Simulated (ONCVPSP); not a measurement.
**Pseudopotential generation for silicon: ONCV, PBE**

Task: generate the file, and judge it by its errors in other configurations, its logarithmic derivatives, its ghosts and its cutoff.

The numbers are computed with ONCVPSP 4.0.1.1 (patched build) (PBE, scalar-relativistic, spin-unpolarised reference atom).

### 1 Settings

Typed settings, in words:

- element: silicon (Si, Z = 14)
- type: optimised norm-conserving Vanderbilt (ONCV)
- frozen core: [He]
- valence charge: 12
- reference configuration: 2s2 2p6 3s2 3p2
- partial waves: 2s+3s: rc 0.90 bohr, ncon 4, nbas 7, qcut 16.7 1/bohr, 2 projectors; 2p+3p: rc 0.85 bohr, ncon 4, nbas 9, qcut 13.5 1/bohr, 2 projectors; d scattering state at 0.19 Ha: rc 0.75 bohr, ncon 4, nbas 9, qcut 13.1 1/bohr, 3 projectors, debl 3.5 Ha
- local potential: polynomial inside 0.75 bohr (lpopt 3, dvloc0 6 Ha)
- core correction: polynomial model core, fcfact 0.3

An earlier all-electron run gives the scale for the radii.

All-electron outer shells of the reference configuration (PBE, scalar-relativistic, ld1.x):

```csv
shell,level (eV),outermost node (bohr),outermost maximum (bohr)
1s,-1785.94,–,0.07
2s,-139.50,0.15,0.45
2p,-95.56,–,0.39
3s,-10.81,0.72,1.80
3p,-4.08,0.72,2.17
```

### 2 The generation run

File Si.dat:

```
# ATOM AND REFERENCE CONFIGURATION
# atsym  z   nc   nv     iexc    psfile
  Si 14.00    1    4        4      upf
#
#   n    l    f
    1    0    2.00
    2    0    2.00
    2    1    6.00
    3    0    2.00
    3    1    2.00
#
# PSEUDOPOTENTIAL AND OPTIMIZATION
# lmax
    2
#
#   l,   rc,      ep,       ncon, nbas, qcut
    0    0.90    0.00    4    7   16.70
    1    0.85    0.00    4    9   13.50
    2    0.75    0.19    4    9   13.10
#
# LOCAL POTENTIAL
# lloc, lpopt,  rc(5),   dvloc0
    4    3    0.75    6.00
#
# VANDERBILT-KLEINMAN-BYLANDER PROJECTORs
# l, nproj, debl
    0    2    1.00
    1    2    0.60
    2    3    3.50
#
# MODEL CORE CHARGE
# icmod, fcfact, rcfact
    1    0.30    0.00
#
# LOG DERIVATIVE ANALYSIS
# epsh1, epsh2, depsh
   -7.00    5.00    0.04
#
# OUTPUT GRID
# rlmax, drl
    6.00    0.01
#
# TEST CONFIGURATIONS
# ncnf
    4
# nvcnf
#   n    l    f
    4
    2    0    2.00
    2    1    6.00
    3    0    2.00
    3    1    1.00
#
    4
    2    0    2.00
    2    1    6.00
    3    0    2.00
    3    1    0.00
#
    4
    2    0    2.00
    2    1    6.00
    3    0    1.00
    3    1    0.00
#
    4
    2    0    2.00
    2    1    6.00
    3    0    0.00
    3    1    0.00
#
```

Run with:

```
$ oncvpsp.x < Si.dat > Si.out
```

The output, Si.out (without the consistency checks and plot data):

```text
ONCVPSP  (Optimized Norm-Conservinng Vanderbilt PSeudopotential)
scalar-relativistic version 4.0.1.1, modified

#   n    l    f        energy (Ha)
    1    0    2.00    -6.5631993E+01
    2    0    2.00    -5.1265474E+00
    2    1    6.00    -3.5117357E+00
    3    0    2.00    -3.9736459E-01
    3    1    2.00    -1.4998149E-01

Reference configufation results
  iterations    26
  all-electron total energy (Ha)   -2.89836820D+02

Begin loop to  construct optimized pseudo wave functions
and semi-local pseudopoentials for all angular momenta

Calculating optimized projector #   1

 for l=   0

    Fraction of norm inside rc  0.904618
    Optimizing pswf for qcut=  16.72 a_B^-1,  ecut= 139.74 Ha
    Residual kinetic energy error=  6.64D-08 Ha

    Energy error per electron        Cutoff
         Ha          eV             Ha
         0.01000     0.27211       40.50
         0.00100     0.02721       69.93
         0.00010     0.00272       88.94
         0.00001     0.00027      104.46

Calculating optimized projector #   2

 for l=   0

    Fraction of norm inside rc  0.038926
    Optimizing pswf for qcut=  16.72 a_B^-1,  ecut= 139.74 Ha
    Residual kinetic energy error=  6.44D-09 Ha

    Energy error per electron        Cutoff
         Ha          eV             Ha
         0.01000     0.27211       17.50
         0.00100     0.02721       54.59
         0.00010     0.00272       81.92
         0.00001     0.00027      101.09

Calculating optimized projector #   1

 for l=   1

    Fraction of norm inside rc  0.875132
    Optimizing pswf for qcut=  13.52 a_B^-1,  ecut=  91.40 Ha
    Residual kinetic energy error=  4.96D-04 Ha

    Energy error per electron        Cutoff
         Ha          eV             Ha
         0.01000     0.27211       73.31
         0.00100     0.02721       87.16
         0.00010     0.00272      260.27
         0.00001     0.00027      396.34

Calculating optimized projector #   2

 for l=   1

    Fraction of norm inside rc  0.023185
    Optimizing pswf for qcut=  13.52 a_B^-1,  ecut=  91.40 Ha
    Residual kinetic energy error=  8.66D-05 Ha

    Energy error per electron        Cutoff
         Ha          eV             Ha
         0.01000     0.27211       56.90
         0.00100     0.02721       75.80
         0.00010     0.00272       90.57
         0.00001     0.00027      183.51

   Wellstate for l =  2  n =  3
     eigenvalue =   0.1900
     asymptotic potential =   0.6900
     half-point radius =  6.9293

   Wellstate for l =  2  n =  4
     eigenvalue =   3.6900
     asymptotic potential =   4.1900
     half-point radius =  1.9917

   Wellstate for l =  2  n =  5
     eigenvalue =   7.1900
     asymptotic potential =   7.6900
     half-point radius =  2.0229

Calculating optimized projector #   1

 for l=   2

    Fraction of norm inside rc  0.002881
    Optimizing pswf for qcut=  13.10 a_B^-1,  ecut=  85.81 Ha
    Residual kinetic energy error=  2.35D-06 Ha

    Energy error per electron        Cutoff
         Ha          eV             Ha
         0.01000     0.27211        8.45
         0.00100     0.02721       26.07
         0.00010     0.00272       51.79
         0.00001     0.00027       73.04

Calculating optimized projector #   2

 for l=   2

    Fraction of norm inside rc  0.068580
    Optimizing pswf for qcut=  13.10 a_B^-1,  ecut=  85.81 Ha
    Residual kinetic energy error=  1.52D-04 Ha

    Energy error per electron        Cutoff
         Ha          eV             Ha
         0.01000     0.27211       44.33
         0.00100     0.02721       69.05
         0.00010     0.00272       89.50
         0.00001     0.00027      177.85

Calculating optimized projector #   3

 for l=   2

    Fraction of norm inside rc  0.065986
    Optimizing pswf for qcut=  13.10 a_B^-1,  ecut=  85.81 Ha
    Residual kinetic energy error=  4.32D-04 Ha

    Energy error per electron        Cutoff
         Ha          eV             Ha
         0.01000     0.27211       53.09
         0.00100     0.02721       78.05
         0.00010     0.00272       99.00
         0.00001     0.00027      206.69

Construct Vanderbilt / Kleinmman-Bylander projectors

B matrix Hermiticity error, ll=   0
   1   2    5.0943E-04

  Orthonormal projector coefficients  7.6321E+00 -3.9477E+00

B matrix Hermiticity error, ll=   1
   1   2    2.5978E-04

  Orthonormal projector coefficients -2.1371E+01 -6.6243E+00

B matrix Hermiticity error, ll=   2
   1   2    2.0264E-05
   1   3   -4.8685E-05
   2   3    1.4512E-04

  Orthonormal projector coefficients -2.6516E+02 -1.3569E+01 -3.4825E+00

Model core correction analysis
  based on d2Exc/dn_idn_j

d2excae - all-electron derivatives

   -8.170004D-02   -7.320046D-02   -3.522769D-03   -1.791098D-03
   -7.322779D-02   -7.953537D-02   -3.459006D-03   -2.394585D-03
   -3.610719D-03   -3.534338D-03   -2.335836D-04   -1.258370D-04
   -1.829353D-03   -2.427388D-03   -1.258882D-04   -9.741402D-05

d2excps - pseudofunction derivatives with no core correction

   -8.196369D-02   -7.634887D-02   -3.879127D-03   -2.172691D-03
   -7.637616D-02   -7.937793D-02   -3.521736D-03   -2.350788D-03
   -3.967145D-03   -3.596967D-03   -2.718398D-04   -1.458156D-04
   -2.210978D-03   -2.383573D-03   -1.458668D-04   -9.665306D-05

rms 2nd derivative error    1.131322E-03

Polynomial model core charge

d2excps - pseudofunction derivatives with core correction

   -7.444059D-02   -7.545232D-02   -3.239246D-03   -2.111004D-03
   -7.547779D-02   -7.945479D-02   -3.433403D-03   -2.340539D-03
   -3.326978D-03   -3.508624D-03   -2.177849D-04   -1.402902D-04
   -2.149183D-03   -2.373319D-03   -1.403413D-04   -9.564462D-05

rms 2nd derivative error    1.987663E-03

Pseudoatom total energy -100.293771

Diagnostic tests using Vanderbilt-Kleinman-Bylander pseudopotentials
  1 or more projectors used as specified by nproj input data

   l    rcore       rmatch      e in        delta e   norm test  slope test

   0   0.9045223   0.9319856  -5.1265474   0.0000139   1.0001932   1.0001943
   0   0.9045223   0.9319856  -0.3973646   0.0000161   1.0000768   1.0000637

   1   0.8519998   0.8778683  -3.5117357  -0.0000308   1.0001758   1.0002056
   1   0.8519998   0.8778683  -0.1499815   0.0000132   1.0001120   1.0001068

   2   0.7514185   0.7742332   0.1900000   0.0001160   1.0001567   1.0001567
   2   0.7514185   0.7742332   3.6900000   0.0002216   1.0002479   1.0002479
   2   0.7514185   0.7742332   7.1900000   0.0002480   1.0003925   1.0003925

 Testing for bound ghosts
   n   l    E NL Schr. Eq   E Basis Diag.   E Cutoff

   1   0       -5.126533       -5.126484    231.23
   2   0       -0.397348       -0.010390    231.23

   2   1       -3.511767       -3.511319    544.95
   3   1       -0.149968        0.545986    544.95

 Testing for highly-localized positive-energy ghosts
       l    <radius>/rc     E Basis Diag.   E Cutoff

       2        0.833861      242.365902    975.77  WARNING - GHOST(+)

       2        0.763007      372.454886    975.77  WARNING - GHOST(+)

Test configuration 0

   n   l     f        eae           eps        diff
   1   0  2.0000  -65.63199305
   2   0  2.0000   -5.12654738   -5.12653344    1.39D-05
   2   1  6.0000   -3.51173570   -3.51176654   -3.08D-05
   3   0  2.0000   -0.39736459   -0.39734848    1.61D-05
   3   1  2.0000   -0.14998149   -0.14996830    1.32D-05

    Total energies and differences
      AE_ref= -2.89836820D+02  AE_tst= -2.89836820D+02  dif=  0.00D+00
      PS_ref= -1.00293771D+02  PS_tst= -1.00293771D+02  dif=  4.41D-13
      PSP excitation error= -4.41D-13

Test configuration 1

   n   l     f        eae           eps        diff
   1   0  2.0000  -65.98789348
   2   0  2.0000   -5.47570426   -5.47552414    1.80D-04
   2   1  6.0000   -3.86146401   -3.86073939    7.25D-04
   3   0  2.0000   -0.69950321   -0.69947651    2.67D-05
   3   1  1.0000   -0.42834919   -0.42829707    5.21D-05

    Total energies and differences
      AE_ref= -2.89836820D+02  AE_tst= -2.89552380D+02  dif=  2.84D-01
      PS_ref= -1.00293771D+02  PS_tst= -1.00009346D+02  dif=  2.84D-01
      PSP excitation error=  1.47D-05

Test configuration 2

   n   l     f        eae           eps        diff
   1   0  2.0000  -66.43699071
   2   0  2.0000   -5.90942986   -5.90905488    3.75D-04
   2   1  6.0000   -4.29635628   -4.29417855    2.18D-03
   3   0  2.0000   -1.04868596   -1.04861868    6.73D-05

    Total energies and differences
      AE_ref= -2.89836820D+02  AE_tst= -2.88964655D+02  dif=  8.72D-01
      PS_ref= -1.00293771D+02  PS_tst= -9.94216982D+01  dif=  8.72D-01
      PSP excitation error=  9.25D-05

Test configuration 3

   n   l     f        eae           eps        diff
   1   0  2.0000  -67.01663042
   2   0  2.0000   -6.46352154   -6.46472114   -1.20D-03
   2   1  6.0000   -4.85157200   -4.84941462    2.16D-03
   3   0  1.0000   -1.45115744   -1.45121165   -5.42D-05

    Total energies and differences
      AE_ref= -2.89836820D+02  AE_tst= -2.87716225D+02  dif=  2.12D+00
      PS_ref= -1.00293771D+02  PS_tst= -9.81732441D+01  dif=  2.12D+00
      PSP excitation error=  6.80D-05

Test configuration 4

psatom: WARNING lschvkbb convergence error n,l,iter=   3   1   4
ea(ii),et,emin,emax -1.629554E-01 -1.792510E-01 -1.792510E-01 -1.792510E-01
run_config: WARNING for fully non-local PS atom, stg. 1
 WARNING no output for configuration 5
```

It took 6.1 s on 1 thread of Neoverse-V1, shared host.

Partial waves on a coarse radial grid (AE all-electron, PS pseudo):

```
r (bohr)   2p AE   2p PS
   0.045  0.1305  0.0435
   0.090  0.3853  0.1661
   0.135  0.6530  0.3519
   0.180  0.8845  0.5765
   0.225  1.0642  0.8123
   0.270  1.1905  1.0327
   0.315  1.2683  1.2148
   0.360  1.3049  1.3428
   0.405  1.3085  1.4107
   0.450  1.2871  1.4219
   0.495  1.2472  1.3860
   0.540  1.1941  1.3157
   0.585  1.1324  1.2245
   0.630  1.0655  1.1245
   0.675  0.9960  1.0264
   0.720  0.9259  0.9372
   0.765  0.8567  0.8591
   0.810  0.7895  0.7896
   0.855  0.7251  0.7250
   0.900  0.6639  0.6638
   0.945  0.6063  0.6062
   0.990  0.5524  0.5523
   1.035  0.5023  0.5022
   1.080  0.4558  0.4557
   1.125  0.4130  0.4129
   1.170  0.3736  0.3736
```

Densities times 4π (e/bohr³); a dash where the program caps the true core:

```csv
r (bohr),pseudo valence,true core,model core
0.045,44.19,–,565.9
0.135,78.45,507.2,312.9
0.225,113,46.13,46.11
0.315,118.6,4.352,4.352
0.405,95.01,0.428,0.428
0.495,62.08,0.04316,0.04316
0.585,35.56,0.004479,0.004479
0.675,19.24,0.0004725,0.0004725
0.765,10.61,5.067e-05,5.067e-05
0.855,6.108,5.42e-06,5.42e-06
0.945,3.655,5.685e-07,5.685e-07
1.035,2.324,1e-07,1e-07
1.125,1.608,0,0
```

### 3 The configuration tests of the same run

1 test gave no usable energy difference (2s2 2p6 3s0 3p0).

The tests as a table, with energies relative to 2s2 2p6 3s2 3p2.

```csv
valence configuration,charge,ΔE all-electron (eV),error AE − PS (meV)
2s2 2p6 3s2 3p1,+1,7.740,+0.4
2s2 2p6 3s2 3p0,+2,23.733,+2.5
2s2 2p6 3s1 3p0,+3,57.704,+1.9
```

### 4 Scattering by logarithmic derivatives

Taken from the files of the generation run. The phase is arctan(r·R′/R) of the radial function R, unwrapped, with energies in Ha. A pole is an energy at which the radial function vanishes at the test radius. The pseudo phase is shifted by a multiple of π to meet the all-electron one at the reference energy. Levels narrower than the energy grid can be missing from the poles. The last column is the largest difference on the grid between −0.5 and +0.5 Ha.

| channel | radius (bohr) | reference (Ha) | poles AE | poles PS | window around the reference with phases within 0.05 rad (Ha) | largest difference near zero (rad) |
| --- | --- | --- | --- | --- | --- | --- |
| s | 0.92 | -0.40 | -3.61 | -3.61 | the whole range | 0.000 |
| p | 0.86 | -0.15 | -1.93 | -1.93 | the whole range | 0.000 |
| d | 0.76 | 0.19 | none | none | the whole range | 0.000 |

Phases (rad) along the scan:

```csv
E (Ha),s AE,s PS,p AE,p PS
-6.96,0.084,0.084,0.793,0.793
-6.32,-0.541,-0.541,0.606,0.606
-5.68,-1.021,-1.021,0.291,0.291
-5.04,-1.290,-1.290,-0.205,-0.205
-4.40,-1.447,-1.447,-0.741,-0.741
-3.76,-1.551,-1.551,-1.112,-1.112
-3.12,-1.628,-1.628,-1.337,-1.337
-2.48,-1.691,-1.691,-1.481,-1.481
-1.84,-1.746,-1.746,-1.584,-1.584
-1.20,-1.799,-1.799,-1.665,-1.665
-0.56,-1.853,-1.853,-1.736,-1.736
0.08,-1.912,-1.912,-1.802,-1.802
0.72,-1.979,-1.979,-1.870,-1.870
1.36,-2.061,-2.060,-1.944,-1.944
2.00,-2.163,-2.163,-2.030,-2.030
2.64,-2.298,-2.298,-2.136,-2.135
3.28,-2.482,-2.482,-2.272,-2.271
3.92,-2.731,-2.731,-2.455,-2.452
4.56,-3.047,-3.047,-2.701,-2.695
```

### 5 Plane-wave cutoff and ghosts

From the same output: the cutoffs (Ha) at which the residual kinetic energy of the hardest occupied pseudo-wave falls to 1 and 0.1 mHa per electron are 87 Ha and 260 Ha.

The program's own ghost test: no bound ghost flagged; GHOST(+) flagged for d at 6595.1 eV, d at 10135.0 eV.

Cutoff (Ha) at which the first wave of each channel reaches a given error (Ha per electron):

```csv
error,s,p,d
1.0e-02,40.5,73.3,8.4
3.2e-03,58.0,80.0,16.0
1.0e-03,69.9,87.2,26.1
3.2e-04,80.1,113.1,38.7
1.0e-04,88.9,260.3,51.8
3.2e-05,97.0,365.7,63.1
1.0e-05,104.5,396.3,73.0
```

### 6 Outcome

| quantity | value |
| --- | --- |
| cutoffs for 1 and 0.1 mHa per electron, occupied waves | 87 Ha and 260 Ha |
| bound ghosts | none found |
| GHOST(+) flags | d at 6595 eV, d at 10135 eV |
| largest test error (AE − PS) | +2.5 meV, for 2s2 2p6 3s2 3p0 (1 test unsolved) |
| largest phase difference near zero energy, channels read | 0.000 rad |
| rms error of d²Exc/dn², without and with the model core | 1.13 and 1.99 mHa |

**Reading.** The worst unpolarised test, 2s2 2p6 3s2 3p0, is off by 2.5 meV on 23.7 eV; by total energies transferability rates as very good where solved. Of the tests 1 gave no usable energy difference, which is a warning in itself. The potential is very hard: the looser tolerance needs 87 Ha. The tighter tolerance needs 260 Ha, and converged work needs a cutoff nearer that. It is free of bound ghosts as far as tested. Near zero energy the phases of the channels with partial waves agree within 0.001 rad. The program also flags highly localised states, GHOST(+) (d). All of this concerns the isolated atom, not yet a solid.
